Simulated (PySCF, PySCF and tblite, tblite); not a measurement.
# C₉H₁₃ClSi: telling isomers apart by computed NMR, part 4 of 4

PySCF and tblite. Atoms count from 0.

## (16) Shieldings, isomer A, conformer 1: OLYP/6-31G*

What the job is given:

```
{"job": {"xc": "OLYP", "basis": "6-31G*", "kind": "nmr", "pop": false}, "charge": 0, "multiplicity": 1}
C     -2.208234    -0.540313     1.343429
Si    -1.215393     0.120620    -0.153291
C     -1.590710     1.996774    -0.290573
C     -1.776904    -0.683935    -1.796483
C      0.672169    -0.048015     0.113784
C      1.565701     1.030476     0.186849
C      2.926693     0.841623     0.382964
C      3.441418    -0.440549     0.513256
C      2.590458    -1.535713     0.446728
C      1.237142    -1.321278     0.250401
Cl     0.165814    -2.681090     0.165598
H     -2.172522    -1.625870     1.469913
H     -3.270268    -0.279170     1.264684
H     -1.864495    -0.112005     2.291974
H     -1.075028     2.482060    -1.126841
H     -2.658243     2.192388    -0.445352
H     -1.311752     2.561464     0.606135
H     -2.818229    -0.431407    -2.029254
H     -1.720121    -1.775841    -1.811527
H     -1.186542    -0.336742    -2.652209
H      1.189227     2.043715     0.088087
H      3.589230     1.698483     0.434500
H      4.503978    -0.592065     0.666664
H      2.974874    -2.543845     0.546361
```

Standard output:

```text
coarse grid: 21088 points
cycle   1  E = -1100.3000932373  dE =  1.023e+00  |g| = 8.168e-01  |ddm| = 4.780e+00
cycle   2  E = -1100.1017603837  dE =  1.983e-01  |g| = 1.159e+00  |ddm| = 2.152e+00
cycle   3  E = -1100.4760360305  dE = -3.743e-01  |g| = 1.757e-01  |ddm| = 1.379e+00
cycle   4  E = -1100.4844662999  dE = -8.430e-03  |g| = 7.240e-02  |ddm| = 2.915e-01
cycle   5  E = -1100.4858764985  dE = -1.410e-03  |g| = 2.087e-02  |ddm| = 1.038e-01
cycle   6  E = -1100.4859938760  dE = -1.174e-04  |g| = 7.045e-03  |ddm| = 3.368e-02
cycle   7  E = -1100.4860052166  dE = -1.134e-05  |g| = 2.944e-03  |ddm| = 9.819e-03
cycle   8  E = -1100.4860074355  dE = -2.219e-06  |g| = 9.705e-04  |ddm| = 4.039e-03
final grid: 194384 points
cycle   9  E = -1100.3289377588  dE = -8.106e-05  |g| = 1.497e-02  |ddm| = 5.922e-02
cycle  10  E = -1100.3288822175  dE =  5.554e-05  |g| = 2.050e-02  |ddm| = 4.200e-02
cycle  11  E = -1100.3289955016  dE = -1.133e-04  |g| = 4.661e-03  |ddm| = 2.605e-02
cycle  12  E = -1100.3290016113  dE = -6.110e-06  |g| = 1.090e-03  |ddm| = 6.230e-03
cycle  13  E = -1100.3290019494  dE = -3.382e-07  |g| = 2.379e-04  |ddm| = 1.440e-03
cycle  14  E = -1100.3290019650  dE = -1.558e-08  |g| = 6.743e-05  |ddm| = 3.353e-04
cycle  15  E = -1100.3290019661  dE = -1.047e-09  |g| = 2.900e-05  |ddm| = 9.515e-05
cycle  16  E = -1100.3290019663  dE = -2.076e-10  |g| = 1.170e-05  |ddm| = 4.000e-05
converged SCF energy = -1100.3290019663

GIAO shielding tensors (ppm)
atom      isotropic    diamagn.    paramagn.     s11        s22        s33       span
  0 C      189.612     249.958     -60.346    184.430    187.623    196.784     12.354
  1 Si     402.776     882.992    -480.215    397.264    398.960    412.105     14.840
  2 C      190.905     250.715     -59.809    188.483    188.892    195.341      6.858
  3 C      189.615     250.032     -60.417    184.461    187.609    196.776     12.316
  4 C       63.611     260.183    -196.572     -0.343     20.029    171.146    171.489
  5 C       67.615     259.863    -192.249    -24.439     55.283    172.000    196.439
  6 C       77.775     255.943    -178.169    -12.736     64.846    181.214    193.950
  7 C       72.664     254.746    -182.082    -15.059     58.085    174.968    190.027
  8 C       75.724     256.345    -180.621     -4.995     69.330    162.838    167.833
  9 C       55.052     262.421    -207.368    -25.459     74.817    115.798    141.257
 10 Cl     699.682    1150.958    -451.276    563.284    592.874    942.888    379.605
 11 H       31.278      31.087       0.191     25.490     31.432     36.914     11.424
 12 H       32.067      29.849       2.218     27.728     29.695     38.778     11.050
 13 H       32.077      31.385       0.692     28.579     29.669     37.982      9.403
 14 H       31.983      32.070      -0.087     28.248     29.478     38.222      9.973
 15 H       32.143      30.348       1.795     27.759     30.113     38.557     10.798
 16 H       31.982      32.033      -0.051     28.245     29.482     38.220      9.975
 17 H       32.066      29.889       2.177     27.732     29.691     38.776     11.044
 18 H       31.278      31.126       0.153     25.487     31.433     36.915     11.428
 19 H       32.078      31.466       0.612     28.577     29.668     37.987      9.410
 20 H       25.012      34.602      -9.590     19.864     23.918     31.253     11.388
 21 H       25.338      28.606      -3.268     21.815     25.912     28.288      6.472
 22 H       25.203      26.268      -1.065     21.669     26.142     27.796      6.127
 23 H       25.339      29.368      -4.029     20.799     24.865     30.352      9.554
```

Wall time 56 s (1 thread of Arm Neoverse V2, shared host); peak memory 0.78 GiB.

This run: HOMO -5.62 eV, LUMO -1.03 eV; dipole 1.23 D.

## (17) Averages, isomer A: properties at OLYP/6-31G*

What the job is given:

```
{"job": {"study": "conf", "smiles": "C[Si](C)(C)c1ccccc1Cl", "search": {"seed": 4244, "n_embed": 60, "ff_keep": 14, "window": 2.5, "nmax": 4, "temps": [250, 298.15, 350], "t_ref": 298.15, "order": 0.001}, "level": {"nmr": {"xc": "OLYP", "basis": "6-31G*"}, "alter": {"geometry": "GFN1-xTB"}, "change": "OLYP/6-31G*; GFN1-xTB geometries"}, "kind": "conf"}, "charge": 0, "multiplicity": 1}
C     -2.208234    -0.540313     1.343429
Si    -1.215393     0.120620    -0.153291
C     -1.590710     1.996774    -0.290573
C     -1.776904    -0.683935    -1.796483
C      0.672169    -0.048015     0.113784
C      1.565701     1.030476     0.186849
C      2.926693     0.841623     0.382964
C      3.441418    -0.440549     0.513256
C      2.590458    -1.535713     0.446728
C      1.237142    -1.321278     0.250401
Cl     0.165814    -2.681090     0.165598
H     -2.172522    -1.625870     1.469913
H     -3.270268    -0.279170     1.264684
H     -1.864495    -0.112005     2.291974
H     -1.075028     2.482060    -1.126841
H     -2.658243     2.192388    -0.445352
H     -1.311752     2.561464     0.606135
H     -2.818229    -0.431407    -2.029254
H     -1.720121    -1.775841    -1.811527
H     -1.186542    -0.336742    -2.652209
H      1.189227     2.043715     0.088087
H      3.589230     1.698483     0.434500
H      4.503978    -0.592065     0.666664
H      2.974874    -2.543845     0.546361
```

Standard output:

```text
conformer  sym    E(xTB)   E(DFT)   G(298.15 K)  weight  dipole/D
    1     Cs      0.000    0.000    0.000   1.0000    1.228

mean shielding (ppm) by class
class atoms           250 K   298.15 K      350 K
  0 C  0,2,3        190.044    190.044    190.044
  1 Si 1            402.776    402.776    402.776
  2 C  4             63.611     63.611     63.611
  3 C  5             67.615     67.615     67.615
  4 C  6             77.775     77.775     77.775
  5 C  7             72.664     72.664     72.664
  6 C  8             75.724     75.724     75.724
  7 C  9             55.052     55.052     55.052
  8 Cl 10           699.682    699.682    699.682
  9 H  11,12,13      31.884     31.884     31.884
 10 H  20            25.012     25.012     25.012
 11 H  21            25.338     25.338     25.338
 12 H  22            25.203     25.203     25.203
 13 H  23            25.339     25.339     25.339
```

It took 56 s on 1 thread of Arm Neoverse V2, shared host. This counts the runs that the step sums up.

Against the first level, at 298 K (shieldings, ppm; largest changes first):

```
                   atoms  B3LYP/6-31G*  OLYP/6-31G*  change
                    Cl10           732          700     -33
                     Si1         408.8        402.8    -6.0
                      C8          70.4         75.7    +5.3
                      C6          74.4         77.8    +3.4
                      C7          69.3         72.7    +3.4
                      C4          60.6         63.6    +3.0
                      C5          64.8         67.6    +2.8
                      C9          52.7         55.1    +2.3
              C0, C2, C3         192.2        190.0    -2.1
H11, H12, H13 and 6 more         32.19        31.88   -0.30
```

Weights: from B3LYP/6-31G* energies 1: 100 %; from OLYP/6-31G* energies 1: 100 % (with a dispersion term where the level has one and the same thermal terms, so they don't follow from the SCF energies alone). Times: 40 s and 56 s.

## (18) The test of assignment

What the job is given:

```
{"job": {"study": "set", "relation": "regioisomers", "members": [{"smiles": "[CH3:1][Si:2]([CH3:3])([CH3:4])[c:5]1[cH:6][cH:7][cH:8][cH:9][c:10]1[Cl:11]"}, {"smiles": "[CH3:1][Si:2]([CH3:3])([CH3:4])[c:5]1[cH:6][cH:7][cH:8][c:9]([Cl:10])[cH:11]1"}, {"smiles": "[CH3:1][Si:2]([CH3:3])([CH3:4])[c:5]1[cH:6][cH:7][c:8]([Cl:9])[cH:10][cH:11]1"}], "charge": 0, "search": {"seed": 4244, "n_embed": 60, "ff_keep": 14, "window": 2.5, "nmax": 4, "temps": [250, 298.15, 350], "t_ref": 298.15, "order": 0.001}, "level": {"nmr": {"xc": "B3LYP", "basis": "6-31G*"}}, "dp4": {"C": [2.5, 10], "H": [0.15, 10]}, "second_levels": [{"nmr": {"xc": "LDA", "basis": "6-31G*"}, "wide": true, "sp": {"xc": "LC-wPBE", "basis": "6-31G*"}, "alter": {"geometry": "GFN1-xTB"}, "change": "LDA/6-31G*; energies LC-wPBE/6-31G*; GFN1-xTB geometries"}, {"nmr": {"xc": "OLYP", "basis": "6-31G*"}, "wide": true, "alter": {"geometry": "GFN1-xTB"}, "change": "OLYP/6-31G*; GFN1-xTB geometries"}], "kind": "set"}, "charge": 0, "multiplicity": 1}
C     -2.192456    -0.526100     1.339292
Si    -1.224828     0.156434    -0.156446
C     -1.573468     2.027125    -0.289522
C     -1.762908    -0.668942    -1.789884
C      0.647835    -0.083597     0.111864
C      1.518504     1.000216     0.181479
C      2.878124     0.837154     0.376424
C      3.409266    -0.434157     0.508791
C      2.573869    -1.534913     0.444761
C      1.216870    -1.343907     0.248777
Cl     0.206745    -2.745377     0.174354
H     -2.119312    -1.605682     1.412598
H     -3.245626    -0.273720     1.260038
H     -1.823195    -0.107445     2.271217
H     -1.048687     2.477646    -1.126183
H     -2.633928     2.201175    -0.441595
H     -1.284776     2.557618     0.612495
H     -2.795962    -0.424837    -2.018563
H     -1.684138    -1.749638    -1.744462
H     -1.152656    -0.329213    -2.621872
H      1.116365     1.996050     0.079883
H      3.524771     1.700933     0.425467
H      4.469106    -0.572729     0.661266
H      2.968749    -2.534330     0.545618
```

Standard output:

```text
isomer  G rel   conformers  SMILES
A     0.954      1   C[Si](C)(C)c1ccccc1Cl
B     0.000      2   C[Si](C)(C)c1cccc(Cl)c1
C     0.575      1   C[Si](C)(C)c1ccc(Cl)cc1

signals of isomer A at the second level: probabilities [0.99713, 0.00254, 0.00033]

signals of isomer A at the second level: probabilities [0.99793, 0.00111, 0.00096]
```

The 3 candidates (regioisomers), with energies and dipoles from their ensembles above, at 298 K; shieldings at B3LYP/6-31G*:

```
isomer                   SMILES  conformers    ΔE    ΔG  μ rms (D)
     A    C[Si](C)(C)c1ccccc1Cl           1  0.00  0.95       1.41
     B  C[Si](C)(C)c1cccc(Cl)c1           2  0.10  0.00       2.07
     C  C[Si](C)(C)c1ccc(Cl)cc1           1  0.22  0.57       2.12
```

Energies in kcal/mol.

The signals of isomer A, computed at a second level (LDA/6-31G* on GFN1-xTB geometries), stand in for a spectrum. The test takes 9 C values, 13 H values (hydrogens on carbon alone). Each candidate's shieldings are matched to them as sorted lists by a straight-line fit, or by a shift alone where signals are few or close (slope 1; a small slope inflates the errors), and the errors are weighed by Student-t tails (C: width 2.5 ppm, H: width 0.15 ppm).

```
candidate  C slope  C mean error  C largest  H slope  H mean error  H largest  P(C)  P(H)  P(all)
        A     0.99           0.9        2.8     1.01          0.01       0.06  99.5  50.0    99.7
        B     0.98           1.9        6.6     1.03          0.02       0.10   0.5  27.2     0.3
        C     0.98           2.4        5.5     1.04          0.02       0.12   0.1  22.8     0.0
```

Errors in ppm, probabilities in per cent.

The signals of isomer A, computed at a second level (OLYP/6-31G* on GFN1-xTB geometries), stand in for a spectrum. The test takes 9 C values, 13 H values (hydrogens on carbon alone). Each candidate's shieldings are matched to them as sorted lists by a straight-line fit, or by a shift alone where signals are few or close (slope 1; a small slope inflates the errors), and the errors are weighed by Student-t tails (C: width 2.5 ppm, H: width 0.15 ppm).

```
candidate  C slope  C mean error  C largest  H slope  H mean error  H largest  P(C)  P(H)  P(all)
        A     1.04           0.6        2.2     1.03          0.01       0.09  99.6  46.4    99.8
        B     1.04           1.9        6.6     1.05          0.02       0.14   0.2  21.6     0.1
        C     1.04           2.1        5.5     1.06          0.02       0.12   0.1  32.0     0.1
```

Errors in ppm, probabilities in per cent.

## (19) Summary of results

What follows sums up all 4 parts.

| quantity | value |
| --- | --- |
| conformers, isomer A | 1; the first in weight is no. 1 (Cs), 100 % at 298 K |
| root-mean-square dipole, isomer A | 1.41 D |
| averaged ¹³C shifts, isomer A (B3LYP/6-31G*) | 139.2, 131.3, 127.1, 122.6, 121.5, 117.5, -0.3 ppm |
| averaged ¹H shifts, isomer A (B3LYP/6-31G*) | 7.34, 7.23, 7.18, 7.09, 0.32 ppm |
| averaged ²⁹Si shifts, isomer A (B3LYP/6-31G*) | 3.9 ppm |
| conformers, isomer B | 2; the first in weight is no. 1 (Cs), 51 % at 298 K |
| root-mean-square dipole, isomer B | 2.07 D |
| averaged ¹³C shifts, isomer B (B3LYP/6-31G*) | 133.8, 133.1, 126.5, 123.5, 122.2, 120.5, -0.5 ppm |
| averaged ¹H shifts, isomer B (B3LYP/6-31G*) | 7.31, 7.29, 7.21, 7.12, 0.21 ppm |
| averaged ²⁹Si shifts, isomer B (B3LYP/6-31G*) | 5.0 ppm |
| conformers, isomer C | 1; the first in weight is no. 1 (Cs), 100 % at 298 K |
| root-mean-square dipole, isomer C | 2.12 D |
| averaged ¹³C shifts, isomer C (B3LYP/6-31G*) | 134.9, 129.7, 126.9, 120.6, -0.4 ppm |
| averaged ¹H shifts, isomer C (B3LYP/6-31G*) | 7.43, 7.13, 0.19 ppm |
| averaged ²⁹Si shifts, isomer C (B3LYP/6-31G*) | 4.5 ppm |
| lowest in free energy | isomer B |
| signals of A (LDA/6-31G* on GFN1-xTB geometries) | best fit A, 100 % |
| signals of A (OLYP/6-31G* on GFN1-xTB geometries) | best fit A, 100 % |

The search found one conformer for isomer A in the window, so the averages are its own values. At 298 K conformer 1 holds 51 % of the ensemble for isomer B (51 % at 250 K, 51 % at 350 K). Among conformers of isomer B over 5 %, H20 differs by 0.14 ppm, while the average moves by 0.00 ppm from 250 to 350 K. The search found one conformer for isomer C in the window, so the averages are its own values. Between B3LYP/6-31G* and LDA/6-31G*, Cl10 of isomer A changes most, by 48 ppm of raw shielding (the geometries differ too). Going from B3LYP/6-31G* to OLYP/6-31G* moves Cl10 of isomer A most, by 33 ppm of raw shielding (the geometries differ too). The test names the right isomer, A, with 100 %. The stand-in spectrum is computed, so it shares conformers and some errors with the candidates; a measured one would test harder.
